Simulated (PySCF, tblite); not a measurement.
# CH2Br2: deprotonation, part 2 of 2

tblite 0.8.0 and PySCF 2.14.0. Atoms count from 0.

### 13 Single point (CHBr₂−): wB97X-D3(BJ)/ma-def2-TZVP in water

Geometry: PBE0-D3(BJ)/ma-def2-SVP.

Job settings and geometry (Å):

```
{"job": {"kind": "sp", "xc": "wB97X", "basis": "ma-def2-TZVP", "d3": "d3bj", "grid": 2, "solvent": "water"}, "charge": -1, "multiplicity": 1}
Br     1.871835     0.151835    -0.046800
C     -0.179550     0.294937     0.061021
Br    -0.887771    -1.638547     0.043392
H     -0.351485     0.505741    -1.018813
```

What it wrote:

```text
final grid: 42728 points
cycle   1  E = -5186.9591023725  dE = -1.405e-03  |g| = 2.699e-02  |ddm| = 2.022e-01
cycle   2  E = -5186.9592745416  dE = -1.722e-04  |g| = 2.087e-02  |ddm| = 7.006e-02
cycle   3  E = -5186.9594060921  dE = -1.316e-04  |g| = 4.732e-03  |ddm| = 2.093e-02
cycle   4  E = -5186.9594236627  dE = -1.757e-05  |g| = 2.268e-03  |ddm| = 1.627e-02
cycle   5  E = -5186.9594280901  dE = -4.427e-06  |g| = 7.952e-04  |ddm| = 7.831e-03
cycle   6  E = -5186.9594292862  dE = -1.196e-06  |g| = 3.796e-04  |ddm| = 3.602e-03
cycle   7  E = -5186.9594296239  dE = -3.376e-07  |g| = 8.518e-05  |ddm| = 2.584e-03
cycle   8  E = -5186.9594296388  dE = -1.490e-08  |g| = 2.480e-05  |ddm| = 6.398e-04
cycle   9  E = -5186.9594296397  dE = -9.177e-10  |g| = 6.860e-06  |ddm| = 1.887e-04
converged SCF energy = -5186.9594296397
```

Run time: 4.1 s. Hardware: 1 thread of Arm Neoverse V1, shared host; peak memory 0.55 GiB.

### 14 Deprotonation: wB97X-D3(BJ)/ma-def2-TZVP

This step combines the energies above: geometries from PBE0-D3(BJ)/ma-def2-SVP, zero-point and thermal terms from PBE0-D3(BJ)/ma-def2-SVP.

Job settings and geometry (Å):

```
{"job": {"kind": "ac", "geom": {"xc": "PBE0", "basis": "ma-def2-SVP", "d3": "d3bj", "grid": 1}, "hess": 1, "level": {"xc": "wB97X", "basis": "ma-def2-TZVP", "d3": "d3bj", "solvents": ["water"]}}, "charge": 0, "multiplicity": 1}
Br     1.835292     0.122206    -0.025353
C     -0.087923     0.146401    -0.011028
Br    -0.895669    -1.598162     0.052140
H     -0.409323     0.696714     0.878190
H     -0.423507     0.637766    -0.929067
```

Output (the driver's rows laid out field by field):

```text
deprotonation site by site, wB97X-D3(BJ)/ma-def2-TZVP // PBE0-D3(BJ)/ma-def2-SVP

row 1
  formula                 CHBr2
  charge                  -1
  multiplicity            1
  smiles                  Br[CH-]Br
  kept                    yes
  pieces                  1
  point_group             Cs
  atom                    1
  element                 C
  electronic              1596.99
  enthalpy                1566.02
  free_energy             1530.31
  solution                water 1319.36
  share_gas               1.0
  share_solution          water 1.0
```

It took 2.6 min on 1 thread of Arm Neoverse V1, shared host; peak memory 0.55 GiB.

Energy needed to remove a proton (kJ/mol, gas phase, 298 K for the thermal columns):

| site | product | electronic | enthalpy | free energy |
| --- | --- | --- | --- | --- |
| C1 | Br[CH-]Br | 1597.0 | 1566.0 | 1530.3 |

Free energies in a continuum (kJ/mol, same sign; the bare proton is left unsolvated, so these are no solution acidities or basicities): water: C1 1319.4.

### 15 Single point (CH2Br2): wB97X-D3(BJ)/def2-SVP

Geometry: PBE0-D3(BJ)/ma-def2-SVP.

Job settings and geometry (Å):

```
{"job": {"kind": "sp", "xc": "wB97X", "basis": "def2-SVP", "d3": "d3bj", "grid": 2, "scf": {"conv": 0.1}}, "charge": 0, "multiplicity": 1}
Br     1.835292     0.122206    -0.025353
C     -0.087923     0.146401    -0.011028
Br    -0.895669    -1.598162     0.052140
H     -0.409323     0.696714     0.878190
H     -0.423507     0.637766    -0.929067
```

What it wrote:

```text
final grid: 48104 points
cycle   1  E = -5186.7444880889  dE = -1.912e+00  |g| = 4.537e-01  |ddm| = 2.250e+00
cycle   2  E = -5186.7449626927  dE = -4.746e-04  |g| = 5.065e-01  |ddm| = 8.886e-01
cycle   3  E = -5186.8097388601  dE = -6.478e-02  |g| = 3.157e-02  |ddm| = 4.234e-01
converged SCF energy = -5186.8097388601
```

It took 1.2 s on 1 thread of Arm Neoverse V1, shared host.

It converged, yet the result is unsound: the SCF threshold of 0.1 Eh is far too loose.

### 16 Single point (CHBr₂−): wB97X-D3(BJ)/def2-SVP

Geometry: PBE0-D3(BJ)/ma-def2-SVP.

Job settings and geometry (Å):

```
{"job": {"kind": "sp", "xc": "wB97X", "basis": "def2-SVP", "d3": "d3bj", "grid": 2, "scf": {"conv": 0.1}}, "charge": -1, "multiplicity": 1}
Br     1.871835     0.151835    -0.046800
C     -0.179550     0.294937     0.061021
Br    -0.887771    -1.638547     0.043392
H     -0.351485     0.505741    -1.018813
```

What it wrote:

```text
final grid: 42728 points
cycle   1  E = -5186.1556055253  dE = -2.287e+00  |g| = 3.004e-01  |ddm| = 2.079e+00
cycle   2  E = -5186.1703734992  dE = -1.477e-02  |g| = 2.584e-01  |ddm| = 7.349e-01
converged SCF energy = -5186.1703734992
```

Run time: 0.9 s. Hardware: 1 thread of Arm Neoverse V1, shared host.

It converged, yet the result is unsound: the SCF threshold of 0.1 Eh is far too loose.

### 17 Deprotonation: wB97X-D3(BJ)/def2-SVP

This step combines the energies above: geometries from PBE0-D3(BJ)/ma-def2-SVP, zero-point and thermal terms from PBE0-D3(BJ)/ma-def2-SVP.

Job settings and geometry (Å):

```
{"job": {"kind": "ac", "geom": {"xc": "PBE0", "basis": "ma-def2-SVP", "d3": "d3bj", "grid": 1}, "hess": 1, "level": {"xc": "wB97X", "basis": "def2-SVP", "d3": "d3bj", "scf": {"conv": 0.1}}}, "charge": 0, "multiplicity": 1}
Br     1.835292     0.122206    -0.025353
C     -0.087923     0.146401    -0.011028
Br    -0.895669    -1.598162     0.052140
H     -0.409323     0.696714     0.878190
H     -0.423507     0.637766    -0.929067
```

Output (the driver's rows laid out field by field):

```text
deprotonation site by site, wB97X-D3(BJ)/def2-SVP // PBE0-D3(BJ)/ma-def2-SVP

row 1
  formula                 CHBr2
  charge                  -1
  multiplicity            1
  smiles                  Br[CH-]Br
  kept                    yes
  pieces                  1
  point_group             Cs
  atom                    1
  element                 C
  electronic              1678.65
  enthalpy                1647.69
  free_energy             1611.98
  share_gas               1.0
```

Run time: 2.2 s. Hardware: 1 thread of Arm Neoverse V1, shared host.

Diagnosis: the input is at fault (the SCF threshold is far too loose), so its values are no properties of the molecule.

### 18 Results

The summary covers parts 1 to 2.

```
                                           quantity                               value
          strongest single infrared mode (GFN2-xTB)               1177 cm⁻¹, 250 km/mol
                       zero-point energy (GFN2-xTB)                       16.8 kcal/mol
                                        point group                                 C2v
               rotational constants (main isotopes)               26.78, 1.22, 1.18 GHz
ΔH of deprotonation, C1 (wB97X-D3(BJ)/ma-def2-TZVP)                       1566.0 kJ/mol
                                               runs  0 failed, 3 ended on unsound input
```

In words: All 9 modes are real, so the xTB geometry is a minimum. The strongest single mode, at 1177 cm⁻¹, moves mainly H3 and H4. GFN2-xTB is a fitted tight-binding method: band positions and strengths are rough. Its intensities can rank the bands wrongly. Relaxing lowered the energy by 0.009 eV in 5 steps; the close pair that moved most is C1–Br2, from 1.939 to 1.924 Å (PBE0/ma-def2-SVP). Steps that list no spin-orbit terms leave them out, which matters at and beside the heavy atoms. The ΔH of deprotonation at C1 is 1566.0 kJ/mol at wB97X-D3(BJ)/ma-def2-TZVP; zero-point and thermal terms move it by -31.0 kJ/mol from the electronic value.
